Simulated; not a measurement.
Write a Python script for the program, Python API that makes a single point from an input written key by key of C2H9NSSi, SMILES CC[SiH](N)S. Level of theory: MP2, cc-pVDZ basis, multiplicity 1.

```xyz
14

C    -0.9191   -0.1597    1.6473
C     0.4662    0.0359    1.1527
Si    0.7121    0.0430   -0.6940
N    -0.1077    1.2299   -1.4762
S     0.1055   -1.7991   -1.5679
H    -1.0012   -0.0763    2.7286
H    -1.5776    0.6980    1.2687
H    -1.3650   -1.0475    1.3015
H     1.0729   -0.7479    1.6402
H     0.8699    0.9757    1.5881
H     2.1470    0.2715   -1.0201
H     0.0435    1.2021   -2.4510
H    -1.2147    0.9986   -1.4081
H     0.7554   -1.6535   -2.6812
```

Script `deck_c2h9nssi.py`:
```python
"""C2H9NSSi through the session interface."""

import dft

DECK = """
crystal:
  periodic: [false, false, false]
  atoms:
    - { symbol: C, position_ang: [-0.9191, -0.1597, 1.6473] }
    - { symbol: C, position_ang: [0.4662, 0.0359, 1.1527] }
    - { symbol: Si, position_ang: [0.7121, 0.043, -0.694] }
    - { symbol: "N", position_ang: [-0.1077, 1.2299, -1.4762] }
    - { symbol: S, position_ang: [0.1055, -1.7991, -1.5679] }
    - { symbol: H, position_ang: [-1.0012, -0.0763, 2.7286] }
    - { symbol: H, position_ang: [-1.5776, 0.698, 1.2687] }
    - { symbol: H, position_ang: [-1.365, -1.0475, 1.3015] }
    - { symbol: H, position_ang: [1.0729, -0.7479, 1.6402] }
    - { symbol: H, position_ang: [0.8699, 0.9757, 1.5881] }
    - { symbol: H, position_ang: [2.147, 0.2715, -1.0201] }
    - { symbol: H, position_ang: [0.0435, 1.2021, -2.451] }
    - { symbol: H, position_ang: [-1.2147, 0.9986, -1.4081] }
    - { symbol: H, position_ang: [0.7554, -1.6535, -2.6812] }
basis:
  gaussian: { orbitals: cc-pVDZ }
correlation:
  method: mp2
"""


def main() -> None:
    session = dft.Session.from_yaml(DECK)
    report = session.plan(threads=1).execute().report

    print(f"E = {report['free_energy_ev']:.6f} eV = {report['free_energy_ev'] / 27.211386246:.7f} Ha")
    print("converged:", report["converged"], " doubts:", report["published_state_doubts"] or "none")
    symbols = ["C", "C", "Si", "N", "S", "H", "H", "H", "H", "H", "H", "H", "H", "H"]
    parts = report["correlation"]
    for name in ("random_phase", "coupled_cluster", "perturbative"):
        if name in parts:
            print(f"{name:16s} {parts[name]['energy']['hartree']:12.7f} Ha")
    if "second_order" in parts:
        pair = parts["second_order"]
        print(f"MP2 same spin {pair['same_spin']['hartree']:.7f} Ha, opposite spin {pair['opposite_spin']['hartree']:.7f} Ha")


if __name__ == "__main__":
    main()
```

```console
$ python deck_c2h9nssi.py
E = -22384.843885 eV = -822.6278398 Ha
converged: True  doubts: none
MP2 same spin -0.1634169 Ha, opposite spin -0.5351522 Ha
```

Reading the output:
- Total energies depend on the basis set; only differences at equal settings carry meaning.
- The geometry is a force-field or estimated start, not a minimum of this method, and the basis set is short of its limit.
- It ran for 3 s on 1 thread of Arm Neoverse V1, on a shared host, peak memory 0.28 GiB.

(Lines on the test bed's own set-up are left out of the output.)
